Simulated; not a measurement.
**CH7BO2Si: single point in a Gaussian basis, by script**

Wanted for CH7BO2Si: a single point in a Gaussian basis. SMILES: CB(O)O[SiH3].

All numbers are computed with an electronic-structure code, driven from Python. Level of theory: B3LYP/def2-SVP.

## Step 1: Starting point

Bond lengths: C1–B2 1.551 Å, B2–O3 1.434 Å, B2–O4 1.507 Å, O4–Si5 1.716 Å, C1–H6 1.138 Å, C1–H7 1.066 Å, C1–H8 1.159 Å, O3–H9 0.974 Å, Si5–H10 1.449 Å, Si5–H11 1.460 Å, Si5–H12 1.487 Å. Angles (14 of 17 angles, heavy atoms first): C1–B2–O3 117.5°, C1–B2–O4 124.3°, O3–B2–O4 118.1°, B2–O4–Si5 105.5°, B2–C1–H6 110.2°, B2–C1–H7 112.7°, B2–C1–H8 107.2°, B2–O3–H9 108.3°, O4–Si5–H10 106.9°, O4–Si5–H11 111.3°, O4–Si5–H12 107.3°, H6–C1–H7 111.8°, H6–C1–H8 104.6°, H7–C1–H8 110.1°.

The script holds or builds the structure itself.

## Step 2: Script

Contents of ch7bo2si_energy.py:

```python
"""Electronic structure of the CH7BO2Si molecule."""

import json

import dft as az

GEOMETRY = """
C    -1.56260   -0.20070    0.71580
B    -0.08160    0.24990    0.80850
O     0.70970   -0.28840    1.87690
O     0.55820    1.26090   -0.10810
Si    1.14030    0.36100   -1.44860
H    -2.13080    0.12580    1.64610
H    -1.66310   -1.24710    0.53830
H    -2.04930    0.39860   -0.14850
H     1.15030   -1.09490    1.55550
H     1.70350    1.31430   -2.38300
H     0.07170   -0.41660   -2.06910
H     2.23060   -0.51800   -0.94990
"""


def main() -> None:
    system = az.Crystal.molecule()
    for line in GEOMETRY.strip().splitlines():
        symbol, *xyz = line.split()
        system = system.atom(symbol, [float(v) for v in xyz])

    calculation = (
        system.calculation()
        .basis(gaussian="def2-SVP")
        .functional("b3lyp")
        .accuracy("high")
    )
    result = calculation.run(threads=1)
    r = result.report

    print(f"E = {r['free_energy_ev']:.6f} eV = {r['free_energy_ev'] / 27.211386246:.7f} Ha")
    print("converged:", r["converged"], " doubts:", r["published_state_doubts"] or "none")

    state = r["mean_field"]["state"]
    print(f"mean field: {state['energy']['hartree']:.7f} Ha, <S^2> = {abs(state['spin_squared']):.4f}, stability: {state.get('stability', {}).get('kind')}")
    with open("ch7bo2si.json", "w") as handle:
        json.dump({k: r[k] for k in ("free_energy_ev", "reference_energy_ev", "n_occupied", "n_virtual")}, handle, indent=1)


if __name__ == "__main__":
    main()
```

## Step 3: The run

Command:

```
python ch7bo2si_energy.py
```

Output:

```text
E = -13795.544032 eV = -506.9768922 Ha
converged: True  doubts: none
mean field: -506.9768922 Ha, <S^2> = 0.0000, stability: minimum
```

Wall time 6.6 s (1 thread of Intel Xeon 6975P-C (Granite Rapids), shared host); peak memory 0.5 GiB.

ch7bo2si.json, as written:

```json
{
 "free_energy_ev": -13795.544032122827,
 "reference_energy_ev": -13795.544032122827,
 "n_occupied": [
  24,
  24
 ],
 "n_virtual": [
  85,
  85
 ]
}
```

Lines on the test bed's own set-up are left out of the output.

## Step 4: What the engine kept of the run

The report of the run holds:

| item | value |
| --- | --- |
| SCF cycles in all | 24 |
| orbitals | 109 |
| total energy (eV) | -13795.54403 |

## Step 5: Again, from the shell

Run from a file, the same calculation prints its log.

Contents of input.yaml:

```yaml
crystal:
  periodic: [false, false, false]
  atoms:
    - { symbol: C, position_ang: [-1.5626, -0.2007, 0.7158] }
    - { symbol: B, position_ang: [-0.0816, 0.2499, 0.8085] }
    - { symbol: O, position_ang: [0.7097, -0.2884, 1.8769] }
    - { symbol: O, position_ang: [0.5582, 1.2609, -0.1081] }
    - { symbol: Si, position_ang: [1.1403, 0.361, -1.4486] }
    - { symbol: H, position_ang: [-2.1308, 0.1258, 1.6461] }
    - { symbol: H, position_ang: [-1.6631, -1.2471, 0.5383] }
    - { symbol: H, position_ang: [-2.0493, 0.3986, -0.1485] }
    - { symbol: H, position_ang: [1.1503, -1.0949, 1.5555] }
    - { symbol: H, position_ang: [1.7035, 1.3143, -2.383] }
    - { symbol: H, position_ang: [0.0717, -0.4166, -2.0691] }
    - { symbol: H, position_ang: [2.2306, -0.518, -0.9499] }
accuracy: high
basis:
  gaussian: { orbitals: def2-SVP }
hamiltonian:
  xc: b3lyp
```

Command:

```
dft run input.yaml --threads 1 --pin off --max-ram 4096MiB --backend cpu --events-out ev --progress --plain --runs-dir out
```

Output:

```text
Warning: RAYON_NUM_THREADS=1 ignored (pool sized by the plan → 1); use --threads N
Engine: dft, x86_64-unknown-linux-gnu
Functional definition: B3LYP
  parameter a0 = 0.2
  parameter ax = 0.72
  parameter ac = 0.81
  exchange = (1 - a0 - ax)*slater_x + ax*b88_x + a0*exact_x
  correlation = (1 - ac)*vwn_rpa_c + ac*lyp_c
2570 factors; integrals over basis functions are off by at most 8.4e-9 eV
mean field evaluation 1: about -13785.1779 eV, gradient 7.3e1 eV
mean field evaluation 2: about -13769.9765 eV, gradient 1.1e2 eV
mean field evaluation 4: about -13795.2988 eV, gradient 5.1e0 eV
mean field evaluation 8: about -13795.5426 eV, gradient 6.9e-1 eV
mean field evaluation 16: about -13795.5440 eV, gradient 4.8e-5 eV
mean field -13795.54398742 eV, -506.9768905820 hartree, gradient 3.2e-8 eV, S^2 0.000000; 0 other end points of the search recorded, 0 dependent functions left out
reference -13795.54403212 eV, -506.9768922249 hartree; 24, 24 occupied and 85, 85 virtual orbitals, 2570 factors
Total energy: -13795.54403212 eV, -506.9768922249 hartree
```

It took 6.5 s on 1 thread of Intel Xeon 6975P-C (Granite Rapids), shared host; peak memory 0.44 GiB.

Script and command line differ by 0.000 meV in the energy.

## Step 6: What came out

| quantity | value |
| --- | --- |
| total energy | -13795.5440 eV |

**Reading.** The run converged in 24 cycles with 109 orbitals. The geometry is a force-field or estimated start, not a minimum of this method, and the basis set is short of its limit. b3lyp holds the VWN-RPA fit, as in Gaussian; the form of ORCA and Turbomole is b3lyp5.
